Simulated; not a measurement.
# C65O2 slab: levels of theory

The task, for C65O2 slab: compare levels of theory; the runs are relaxing the atoms and phonons.

Computed with an electronic-structure code (DFT PBE+D3(BJ), scalar-relativistic, plane waves, PAW, and further levels as typed in the inputs, unless a step's input says otherwise).

1 further run of the same task is left out (it didn't finish).

## (1) The structure to begin with

Symmetry: P1, No. 1, triclinic system. Conventional cell: a = 9.840 Å, b = 9.840 Å, c = 21.350 Å, α = 90.00°, β = 90.00°, γ = 120.00°. C (site symmetry 1) is surrounded by 3 C at 1.42 Å. Only part of the 67 independent sites is listed.

Structure file:

```cif
data_structure
_symmetry_space_group_name_H-M 'P 1'
_symmetry_Int_Tables_number 1
_cell_length_a 9.8400
_cell_length_b 9.8400
_cell_length_c 21.3500
_cell_angle_alpha 90.000
_cell_angle_beta 90.000
_cell_angle_gamma 120.000
_cell_volume 1790.27
loop_
_atom_site_label
_atom_site_type_symbol
_atom_site_fract_x
_atom_site_fract_y
_atom_site_fract_z
_atom_site_occupancy
C1 C 0.00000 0.00000 0.57845 1
C2 C 0.08333 0.16667 0.57845 1
C3 C 0.00000 0.00000 0.42155 1
C4 C 0.16667 0.08333 0.42155 1
C5 C 0.00000 0.25000 0.57845 1
C6 C 0.08333 0.41667 0.57845 1
C7 C 0.00000 0.25000 0.42155 1
C8 C 0.16667 0.33333 0.42155 1
C9 C 0.00000 0.50000 0.57845 1
C10 C 0.08333 0.66667 0.57845 1
C11 C 0.00000 0.50000 0.42155 1
C12 C 0.16667 0.58333 0.42155 1
C13 C 0.00000 0.75000 0.57845 1
C14 C 0.08333 0.91667 0.57845 1
C15 C 0.00000 0.75000 0.42155 1
C16 C 0.16667 0.83333 0.42155 1
C17 C 0.25000 0.00000 0.57845 1
C18 C 0.33333 0.16667 0.57845 1
C19 C 0.25000 0.00000 0.42155 1
C20 C 0.41667 0.08333 0.42155 1
C21 C 0.25000 0.25000 0.57845 1
C22 C 0.33333 0.41667 0.57845 1
C23 C 0.25000 0.25000 0.42155 1
C24 C 0.41667 0.33333 0.42155 1
C25 C 0.25000 0.50000 0.57845 1
C26 C 0.33333 0.66667 0.57845 1
C27 C 0.25000 0.50000 0.42155 1
C28 C 0.41667 0.58333 0.42155 1
C29 C 0.25000 0.75000 0.57845 1
C30 C 0.33333 0.91667 0.57845 1
C31 C 0.25000 0.75000 0.42155 1
C32 C 0.41667 0.83333 0.42155 1
C33 C 0.50000 0.00000 0.57845 1
C34 C 0.58333 0.16667 0.57845 1
C35 C 0.50000 0.00000 0.42155 1
C36 C 0.66667 0.08333 0.42155 1
C37 C 0.50000 0.25000 0.57845 1
C38 C 0.58333 0.41667 0.57845 1
C39 C 0.50000 0.25000 0.42155 1
C40 C 0.66667 0.33333 0.42155 1
C41 C 0.50000 0.50000 0.57845 1
C42 C 0.58333 0.66667 0.57845 1
C43 C 0.50000 0.50000 0.42155 1
C44 C 0.66667 0.58333 0.42155 1
C45 C 0.50000 0.75000 0.57845 1
C46 C 0.58333 0.91667 0.57845 1
C47 C 0.50000 0.75000 0.42155 1
C48 C 0.66667 0.83333 0.42155 1
C49 C 0.75000 0.00000 0.57845 1
C50 C 0.83333 0.16667 0.57845 1
C51 C 0.75000 0.00000 0.42155 1
C52 C 0.91667 0.08333 0.42155 1
C53 C 0.75000 0.25000 0.57845 1
C54 C 0.83333 0.41667 0.57845 1
C55 C 0.75000 0.25000 0.42155 1
C56 C 0.91667 0.33333 0.42155 1
C57 C 0.75000 0.50000 0.57845 1
C58 C 0.83333 0.66667 0.57845 1
C59 C 0.75000 0.50000 0.42155 1
C60 C 0.91667 0.58333 0.42155 1
C61 C 0.75000 0.75000 0.57845 1
C62 C 0.83333 0.91667 0.57845 1
C63 C 0.75000 0.75000 0.42155 1
C64 C 0.91667 0.83333 0.42155 1
O1 O 0.05754 0.09272 0.72740 1
C65 C 0.16667 0.08333 0.72600 1
O2 O 0.28557 0.08333 0.72600 1
```

## (2) Relaxing the atoms: C65O2 slab, no spin

input.yaml reads:

```yaml
crystal:
  lattice:
    - [9.84, 0.0, 0.0]
    - [-4.92, 8.5216899732, 0.0]
    - [0.0, 0.0, 21.35]
  atoms:
    - { symbol: C, position: [0.0, 0.0, 0.5784543326] }
    - { symbol: C, position: [0.0833333333, 0.1666666667, 0.5784543326] }
    - { symbol: C, position: [0.0, 0.0, 0.4215456674] }
    - { symbol: C, position: [0.1666666667, 0.0833333333, 0.4215456674] }
    - { symbol: C, position: [0.0, 0.25, 0.5784543326] }
    - { symbol: C, position: [0.0833333333, 0.4166666667, 0.5784543326] }
    - { symbol: C, position: [0.0, 0.25, 0.4215456674] }
    - { symbol: C, position: [0.1666666667, 0.3333333333, 0.4215456674] }
    - { symbol: C, position: [0.0, 0.5, 0.5784543326] }
    - { symbol: C, position: [0.0833333333, 0.6666666667, 0.5784543326] }
    - { symbol: C, position: [0.0, 0.5, 0.4215456674] }
    - { symbol: C, position: [0.1666666667, 0.5833333333, 0.4215456674] }
    - { symbol: C, position: [0.0, 0.75, 0.5784543326] }
    - { symbol: C, position: [0.0833333333, 0.9166666667, 0.5784543326] }
    - { symbol: C, position: [0.0, 0.75, 0.4215456674] }
    - { symbol: C, position: [0.1666666667, 0.8333333333, 0.4215456674] }
    - { symbol: C, position: [0.25, 0.0, 0.5784543326] }
    - { symbol: C, position: [0.3333333333, 0.1666666667, 0.5784543326] }
    - { symbol: C, position: [0.25, 0.0, 0.4215456674] }
    - { symbol: C, position: [0.4166666667, 0.0833333333, 0.4215456674] }
    - { symbol: C, position: [0.25, 0.25, 0.5784543326] }
    - { symbol: C, position: [0.3333333333, 0.4166666667, 0.5784543326] }
    - { symbol: C, position: [0.25, 0.25, 0.4215456674] }
    - { symbol: C, position: [0.4166666667, 0.3333333333, 0.4215456674] }
    - { symbol: C, position: [0.25, 0.5, 0.5784543326] }
    - { symbol: C, position: [0.3333333333, 0.6666666667, 0.5784543326] }
    - { symbol: C, position: [0.25, 0.5, 0.4215456674] }
    - { symbol: C, position: [0.4166666667, 0.5833333333, 0.4215456674] }
    - { symbol: C, position: [0.25, 0.75, 0.5784543326] }
    - { symbol: C, position: [0.3333333333, 0.9166666667, 0.5784543326] }
    - { symbol: C, position: [0.25, 0.75, 0.4215456674] }
    - { symbol: C, position: [0.4166666667, 0.8333333333, 0.4215456674] }
    - { symbol: C, position: [0.5, 0.0, 0.5784543326] }
    - { symbol: C, position: [0.5833333333, 0.1666666667, 0.5784543326] }
    - { symbol: C, position: [0.5, 0.0, 0.4215456674] }
    - { symbol: C, position: [0.6666666667, 0.0833333333, 0.4215456674] }
    - { symbol: C, position: [0.5, 0.25, 0.5784543326] }
    - { symbol: C, position: [0.5833333333, 0.4166666667, 0.5784543326] }
    - { symbol: C, position: [0.5, 0.25, 0.4215456674] }
    - { symbol: C, position: [0.6666666667, 0.3333333333, 0.4215456674] }
    - { symbol: C, position: [0.5, 0.5, 0.5784543326] }
    - { symbol: C, position: [0.5833333333, 0.6666666667, 0.5784543326] }
    - { symbol: C, position: [0.5, 0.5, 0.4215456674] }
    - { symbol: C, position: [0.6666666667, 0.5833333333, 0.4215456674] }
    - { symbol: C, position: [0.5, 0.75, 0.5784543326] }
    - { symbol: C, position: [0.5833333333, 0.9166666667, 0.5784543326] }
    - { symbol: C, position: [0.5, 0.75, 0.4215456674] }
    - { symbol: C, position: [0.6666666667, 0.8333333333, 0.4215456674] }
    - { symbol: C, position: [0.75, 0.0, 0.5784543326] }
    - { symbol: C, position: [0.8333333333, 0.1666666667, 0.5784543326] }
    - { symbol: C, position: [0.75, 0.0, 0.4215456674] }
    - { symbol: C, position: [0.9166666667, 0.0833333333, 0.4215456674] }
    - { symbol: C, position: [0.75, 0.25, 0.5784543326] }
    - { symbol: C, position: [0.8333333333, 0.4166666667, 0.5784543326] }
    - { symbol: C, position: [0.75, 0.25, 0.4215456674] }
    - { symbol: C, position: [0.9166666667, 0.3333333333, 0.4215456674] }
    - { symbol: C, position: [0.75, 0.5, 0.5784543326] }
    - { symbol: C, position: [0.8333333333, 0.6666666667, 0.5784543326] }
    - { symbol: C, position: [0.75, 0.5, 0.4215456674] }
    - { symbol: C, position: [0.9166666667, 0.5833333333, 0.4215456674] }
    - { symbol: C, position: [0.75, 0.75, 0.5784543326] }
    - { symbol: C, position: [0.8333333333, 0.9166666667, 0.5784543326] }
    - { symbol: C, position: [0.75, 0.75, 0.4215456674] }
    - { symbol: C, position: [0.9166666667, 0.8333333333, 0.4215456674] }
    - { symbol: O, position: [0.057539433, 0.0927211426, 0.7274004684] }
    - { symbol: C, position: [0.1666666667, 0.0833333333, 0.7259953162] }
    - { symbol: O, position: [0.2855691057, 0.0833333333, 0.7259953162] }
scf:
  occupations: { method: gaussian, width: 0.05 }
output:
  forces: true
  write_density: true
  write_potential: true
  elf: true
  volumetric_format: npy
hamiltonian:
  xc: pbe
  dispersion: d3bj
kpoints:
  mp_grid: { grid: [3, 3, 1] }
efield:
  axis: 3
  dipole_correction: true
relax:
  f_tol: 0.004
  max_steps: 50
  constraints:
    - { sites: [0, 1, 2, 3, 4, 5, 6, 7, 8, 9, 10, 11, 12, 13, 14, 15, 16, 17, 18, 19, 20, 21, 22, 23, 24, 25, 26, 27, 28, 29, 30, 31, 32, 33, 34, 35, 36, 37, 38, 39, 40, 41, 42, 43, 44, 45, 46, 47, 48, 49, 50, 51, 52, 53, 54, 55, 56, 57, 58, 59, 60, 61, 62, 63] }
```

The run is started by

```console
$ dft run input.yaml --threads 8 --pin off --max-ram 12288MiB --backend cpu --events-out ev --progress --plain --runs-dir out
```

Standard output:

```text
Warning: RAYON_NUM_THREADS=8 ignored (pool sized by the plan → 8); use --threads N
Engine: dft, aarch64-unknown-linux-gnu
Pseudopotentials: kind: paw
Pseudopotential: C, paw, valence charge 4, recommended cutoff 420 eV (normal), C.paw
Pseudopotential: O, paw, valence charge 6, recommended cutoff 420 eV (normal), O.paw
Functional definition: PBE
  parameter kappa = 0.804
  parameter beta = 0.06672455060314922
  exchange = pbe_x(kappa = kappa, mu = beta*pi^2/3)
  correlation = pbe_c(beta = beta)
Crystal: 67 atoms, lattice volume = 1790.271 Å³
Basis set: ecut = 420 eV, 35123 PW (Γ), exchange–correlation on 144×144×288 points (8 copies of the dense FFT grid, shifted against one another)
Bands: 203, of which v1, the nominal top of the filled ones, is band 136 counted from 1 (135 counted from 0)
Symmetry: 1 space group operations
Space group: P1 (ITA 1), of the structure as read, at distance tolerance 1.2e-4 Å
k-points: 5 of 9 (time reversal used)
Non-local potential: C, projectors of the file, l = 0: 2, l = 1: 2, l = 2: 1
Non-local potential: O, projectors of the file, l = 0: 2, l = 1: 2, l = 2: 1
PAW form: soft (Blöchl's): semilocal exchange-correlation on the pseudo side does not see the compensation charge
PAW one-centre angular grid: C, 110 points (default); XC on 64 Gauss nodes
PAW one-centre angular grid: O, 110 points (default); XC on 64 Gauss nodes
Initial density: superposition of atomic densities (neutral atoms: chi_scale 0, normalization atom), corrected by the library's trained network
Initial wavefunctions: pseudopotential atomic-orbital guess
Functional: x = pbe(κ = 0.804, μ = 0.2195149727645171), c = pbe(β = 0.06672455060314922)
SCF iter   1: F=—  HF=-17452.319333 eV  |F-HF|=—  |Δ(HF+E_count)|=         —  Δρ=2.59e-3  dr2=1.68e-1  ethr=1.77e-3  p=-0.113 e·Å  D=-1.14e-2 V/Å  ΔV_dip=0.24 eV  dr2_dipole=3.26e-3  V_vac-E_F(+/−)=4.75/4.51 eV  ⟨swp⟩=11.6  Hψ=6734  notcnv=0  defer=197
efield: sawtooth ramp at fractional position 0.0245 (placed from the atoms, in the widest stretch of the axis that holds none; the zero of the levels goes with the place), width 0.1000; the density the first Hamiltonian is built on has a dipole p = -0.113 e·Å; the dipole correction subtracts the counter field D = -1.14e-2 V/Å, which shifts the + side's vacuum level by +0.24 eV against the − side's; the planar-averaged density in the ramp window peaks in size at 1.1e-4 e/Å³
preconditioner: auto → LDOS  [metal: Δε(μ)=0.011 eV  Ē_g=14.674 eV  σ=0.050 eV  W_gap=0.12  n_scr=246 (ndim 8)  ℏωp=14.4 eV  f_vac=0.643  D(μ)=9.91/eV (n_scr^D=36)  β→1.0]
SCF iter   2: F=—  HF=-17452.355613 eV  |F-HF|=—  |Δ(HF+E_count)|=   3.63e-2  Δρ=3.36e-3  dr2=2.25e-1  ethr=6.17e-5  p=-0.001 e·Å  D=-6.04e-5 V/Å  ΔV_dip=0.00 eV  dr2_dipole=3.05e-4  V_vac-E_F(+/−)=4.22/4.22 eV  ⟨swp⟩=3.0  Hψ=1926  notcnv=0  defer=303
SCF iter   3: F=—  HF=-17452.316154 eV  |F-HF|=—  |Δ(HF+E_count)|=   3.95e-2  Δρ=2.19e-3  dr2=7.53e-2  ethr=6.17e-5  p=-0.005 e·Å  D=-5.18e-4 V/Å  ΔV_dip=0.01 eV  dr2_dipole=3.56e-5  V_vac-E_F(+/−)=4.26/4.25 eV  ⟨swp⟩=3.0  Hψ=1486  notcnv=0  defer=303
SCF iter   4: F=—  HF=-17452.298003 eV  |F-HF|=—  |Δ(HF+E_count)|=   1.82e-2  Δρ=4.60e-4  dr2=3.94e-3  ethr=2.77e-5  p=-0.008 e·Å  D=-7.83e-4 V/Å  ΔV_dip=0.02 eV  dr2_dipole=8.95e-7  V_vac-E_F(+/−)=4.28/4.26 eV  ⟨swp⟩=2.0  Hψ=1641  notcnv=0  defer=303
SCF iter   5: F=—  HF=-17452.297427 eV  |F-HF|=—  |Δ(HF+E_count)|=   5.76e-4  Δρ=2.69e-4  dr2=1.32e-3  ethr=1.45e-6  p=-0.009 e·Å  D=-9.11e-4 V/Å  ΔV_dip=0.02 eV  dr2_dipole=7.13e-8  V_vac-E_F(+/−)=4.28/4.26 eV  ⟨swp⟩=3.0  Hψ=1575  notcnv=0  defer=303
SCF iter   6: F=—  HF=-17452.297229 eV  |F-HF|=—  |Δ(HF+E_count)|=   1.98e-4  Δρ=5.81e-5  dr2=5.94e-5  ethr=4.85e-7  p=-0.009 e·Å  D=-8.77e-4 V/Å  ΔV_dip=0.02 eV  dr2_dipole=1.83e-7  V_vac-E_F(+/−)=4.28/4.26 eV  ⟨swp⟩=3.0  Hψ=1434  notcnv=0  defer=303
[... 117 lines left out ...]
    - { symbol: C, position: [0.0, 0.0, 0.5784543325999999] }
    - { symbol: C, position: [0.0833333333, 0.1666666667, 0.5784543325999999] }
    - { symbol: C, position: [0.0, 0.0, 0.42154566739999993] }
    - { symbol: C, position: [0.16666666670000002, 0.0833333333, 0.42154566739999993] }
    - { symbol: C, position: [0.0, 0.25, 0.5784543325999999] }
    - { symbol: C, position: [0.0833333333, 0.4166666667, 0.5784543325999999] }
    - { symbol: C, position: [0.0, 0.25, 0.42154566739999993] }
    - { symbol: C, position: [0.1666666667, 0.3333333333, 0.42154566739999993] }
    - { symbol: C, position: [0.0, 0.5, 0.5784543325999999] }
    - { symbol: C, position: [0.08333333330000003, 0.6666666667, 0.5784543325999999] }
    - { symbol: C, position: [0.0, 0.5, 0.42154566739999993] }
    - { symbol: C, position: [0.1666666667, 0.5833333333, 0.42154566739999993] }
    - { symbol: C, position: [0.0, 0.75, 0.5784543325999999] }
    - { symbol: C, position: [0.08333333329999998, 0.9166666667, 0.5784543325999999] }
    - { symbol: C, position: [0.0, 0.75, 0.42154566739999993] }
    - { symbol: C, position: [0.1666666667, 0.8333333333, 0.42154566739999993] }
    - { symbol: C, position: [0.25, 0.0, 0.5784543325999999] }
    - { symbol: C, position: [0.3333333333, 0.1666666667, 0.5784543325999999] }
    - { symbol: C, position: [0.25, 0.0, 0.42154566739999993] }
    - { symbol: C, position: [0.4166666667, 0.0833333333, 0.42154566739999993] }
    - { symbol: C, position: [0.25, 0.25, 0.5784543325999999] }
    - { symbol: C, position: [0.3333333333, 0.4166666667, 0.5784543325999999] }
    - { symbol: C, position: [0.25, 0.25, 0.42154566739999993] }
    - { symbol: C, position: [0.41666666669999997, 0.3333333333, 0.42154566739999993] }
    - { symbol: C, position: [0.25, 0.5, 0.5784543325999999] }
    - { symbol: C, position: [0.3333333333, 0.6666666667, 0.5784543325999999] }
    - { symbol: C, position: [0.25, 0.5, 0.42154566739999993] }
    - { symbol: C, position: [0.4166666667, 0.5833333333, 0.42154566739999993] }
    - { symbol: C, position: [0.25, 0.75, 0.5784543325999999] }
    - { symbol: C, position: [0.3333333333, 0.9166666667, 0.5784543325999999] }
    - { symbol: C, position: [0.25, 0.75, 0.42154566739999993] }
    - { symbol: C, position: [0.4166666667, 0.8333333333, 0.42154566739999993] }
    - { symbol: C, position: [0.5, 0.0, 0.5784543325999999] }
    - { symbol: C, position: [0.5833333333, 0.1666666667, 0.5784543325999999] }
    - { symbol: C, position: [0.5, 0.0, 0.42154566739999993] }
    - { symbol: C, position: [0.6666666667, 0.0833333333, 0.42154566739999993] }
    - { symbol: C, position: [0.5, 0.25, 0.5784543325999999] }
    - { symbol: C, position: [0.5833333333, 0.4166666667, 0.5784543325999999] }
    - { symbol: C, position: [0.5, 0.25, 0.42154566739999993] }
    - { symbol: C, position: [0.6666666666999999, 0.3333333333, 0.42154566739999993] }
    - { symbol: C, position: [0.5, 0.5, 0.5784543325999999] }
    - { symbol: C, position: [0.5833333333, 0.6666666667, 0.5784543325999999] }
    - { symbol: C, position: [0.5, 0.5, 0.42154566739999993] }
    - { symbol: C, position: [0.6666666666999999, 0.5833333333, 0.42154566739999993] }
    - { symbol: C, position: [0.5, 0.75, 0.5784543325999999] }
    - { symbol: C, position: [0.5833333333, 0.9166666667, 0.5784543325999999] }
    - { symbol: C, position: [0.5, 0.75, 0.42154566739999993] }
    - { symbol: C, position: [0.6666666667, 0.8333333333, 0.42154566739999993] }
    - { symbol: C, position: [0.75, 0.0, 0.5784543325999999] }
    - { symbol: C, position: [0.8333333333, 0.1666666667, 0.5784543325999999] }
    - { symbol: C, position: [0.75, 0.0, 0.42154566739999993] }
    - { symbol: C, position: [0.9166666667, 0.0833333333, 0.42154566739999993] }
    - { symbol: C, position: [0.75, 0.25, 0.5784543325999999] }
    - { symbol: C, position: [0.8333333333, 0.4166666667, 0.5784543325999999] }
    - { symbol: C, position: [0.75, 0.25, 0.42154566739999993] }
    - { symbol: C, position: [0.9166666667, 0.3333333333, 0.42154566739999993] }
    - { symbol: C, position: [0.75, 0.5, 0.5784543325999999] }
    - { symbol: C, position: [0.8333333333, 0.6666666667, 0.5784543325999999] }
    - { symbol: C, position: [0.75, 0.5, 0.42154566739999993] }
    - { symbol: C, position: [0.9166666667000001, 0.5833333333, 0.42154566739999993] }
    - { symbol: C, position: [0.75, 0.75, 0.5784543325999999] }
    - { symbol: C, position: [0.8333333332999999, 0.9166666667, 0.5784543325999999] }
    - { symbol: C, position: [0.75, 0.75, 0.42154566739999993] }
    - { symbol: C, position: [0.9166666667000001, 0.8333333333, 0.42154566739999993] }
    - { symbol: O, position: [0.17445750939141386, 0.08666396313786169, 0.7303847712580536] }
    - { symbol: C, position: [0.2921973879036019, 0.08426440470461181, 0.7300797287033395] }
    - { symbol: O, position: [0.40992350724530885, 0.08184001245852926, 0.7301794748009373] }
```

Run time: 17 min. Hardware: 8 threads of Arm Neoverse N1, shared host; peak memory 8.1 GiB.

Step by step:

```csv
step,energy from step 1 (eV/cell),largest force component (eV/Å)
1,0.0000,5.2716
2,-0.1308,0.7235
3,-0.1352,0.3818
4,-0.1415,0.0134
5,-0.1415,0.0136
6,-0.1415,0.0019
7,-0.1416,0.0051
8,-0.1416,0.0184
9,-0.1417,0.0280
10,-0.1419,0.0396
11,-0.1422,0.0522
12,-0.1427,0.0652
13,-0.1435,0.0805
14,-0.1446,0.0924
15,-0.1459,0.0991
16,-0.1473,0.1141
17,-0.1522,0.0619
18,-0.1555,0.0183
19,-0.1573,0.0175
20,-0.1530,0.3408
21,-0.1575,0.0251
22,-0.1575,0.0085
23,-0.1576,0.0047
24,-0.1576,0.0021
```

Step 1 is the start. Step 20 was tried and not accepted.

A dipole layer in the vacuum cancels the field that periodic copies would set up if the slab's two faces differ.

Atoms 1, 2, 3, 4, 5, 6, 7, 8, 9, 10, 11, 12, 13, 14, 15, 16, 17, 18, 19, 20, 21, 22, 23, 24, 25, 26, 27, 28, 29, 30, 31, 32, 33, 34, 35, 36, 37, 38, 39, 40, 41, 42, 43, 44, 45, 46, 47, 48, 49, 50, 51, 52, 53, 54, 55, 56, 57, 58, 59, 60, 61, 62, 63, 64 (counted from 1; the input counts from 0) are held at their places.

Density in a lattice plane of the grid's cell (edges 9.84 and 21.35 Å, at 0.082 of the third edge), which holds C and O.

Ten even steps from '0' (0.00 e/Å³) to '9' (3.97 e/Å³):
```
000000000000
000000000000
000000000000
000000000000
009349000000
003113000000
000000000000
110110110110
110110110110
000000000000
112112112112
113113113113
000000000000
000000000000
000000000000
000000000000
000000000000
000000000000
000000000000
000000000000
```
Columns run along the first of these edges and rows up along the second, over one cell in 12 and 20 even steps from the bottom left corner. Atoms in the plane (fractional): C at (0.17, 0.42), C at (0.42, 0.42), C at (0.67, 0.42), C at (0.92, 0.42), O at (0.17, 0.73), C at (0.29, 0.73), O at (0.41, 0.73).

ELF in the same plane.

Values, 12 rows by 6 columns:
```
0.00 0.00 0.00 0.00 0.00 0.00
0.00 0.02 0.00 0.01 0.00 0.00
0.08 0.78 0.74 0.75 0.00 0.00
0.01 0.12 0.06 0.01 0.00 0.03
0.79 0.04 0.77 0.79 0.04 0.77
0.02 0.02 0.02 0.02 0.02 0.02
0.80 0.07 0.78 0.80 0.07 0.78
0.03 0.08 0.03 0.03 0.08 0.03
0.00 0.00 0.00 0.00 0.00 0.00
0.00 0.00 0.00 0.00 0.00 0.00
0.00 0.00 0.00 0.00 0.00 0.00
0.00 0.00 0.00 0.00 0.00 0.00
```
Columns run along the first of these edges and rows up along the second, over one cell in 6 and 12 even steps from the bottom left corner. Atoms in the plane (fractional): C at (0.17, 0.42), C at (0.42, 0.42), C at (0.67, 0.42), C at (0.92, 0.42), O at (0.17, 0.73), C at (0.29, 0.73), O at (0.41, 0.73).

Both are smooth fields of the valence electrons: close to the nuclei they are not physical.

The highest ELF values outside the cores: 0.94 on the C–C line, 0.7 Å from C; 0.89 beside O, off the lines to its neighbours, 0.6 Å from O; 0.83 on the C–O line, 0.5 Å from C.

## (3) Relaxing the atoms: PBE


input.yaml, as its differences from that of step 2:

```diff
@@ -77,9 +77,4 @@
   forces: true
-  write_density: true
-  write_potential: true
-  elf: true
-  volumetric_format: npy
 hamiltonian:
   xc: pbe
-  dispersion: d3bj
 kpoints:
```

The run is started by

```console
$ dft run input.yaml --threads 8 --pin off --max-ram 12288MiB --backend cpu --events-out ev --progress --plain --runs-dir out
```

Standard output (excerpt; [...] marks lines left out):

```text
Warning: RAYON_NUM_THREADS=8 ignored (pool sized by the plan → 8); use --threads N
[...]
Pseudopotentials: kind: paw
Pseudopotential: C, paw, valence charge 4, recommended cutoff 420 eV (normal), C.paw
Pseudopotential: O, paw, valence charge 6, recommended cutoff 420 eV (normal), O.paw
Functional definition: PBE
[...]
Crystal: 67 atoms, lattice volume = 1790.271 Å³
[...]
    - { symbol: C, position: [0.75, 0.75, 0.5784543325999999] }
    - { symbol: C, position: [0.8333333332999999, 0.9166666667, 0.5784543325999999] }
    - { symbol: C, position: [0.75, 0.75, 0.42154566739999993] }
    - { symbol: C, position: [0.9166666667000001, 0.8333333333, 0.42154566739999993] }
    - { symbol: O, position: [0.05384367923715249, 0.09009534943856955, 0.7594919814104285] }
    - { symbol: C, position: [0.1706806740179719, 0.08594892464439745, 0.7597250739565246] }
    - { symbol: O, position: [0.2875089719810538, 0.08178858044556596, 0.7600120144294485] }
```

Run time: 5.2 min. Hardware: 8 threads of Arm Neoverse N1, shared host; peak memory 7.1 GiB.

Relaxation path:

```
step  energy from step 1 (eV/cell)  largest force component (eV/Å)
   1                        0.0000                          5.2727
   2                       -0.1581                          0.7268
   3                       -0.1796                          0.3710
   4                       -0.1888                          0.2663
   5                       -0.1926                          0.1377
   6                       -0.1936                          0.0334
   7                       -0.1936                          0.0068
   8                       -0.1936                          0.0070
   9                       -0.1936                          0.0015
```

Step 1 is the start.

[end of part 1 of 3]
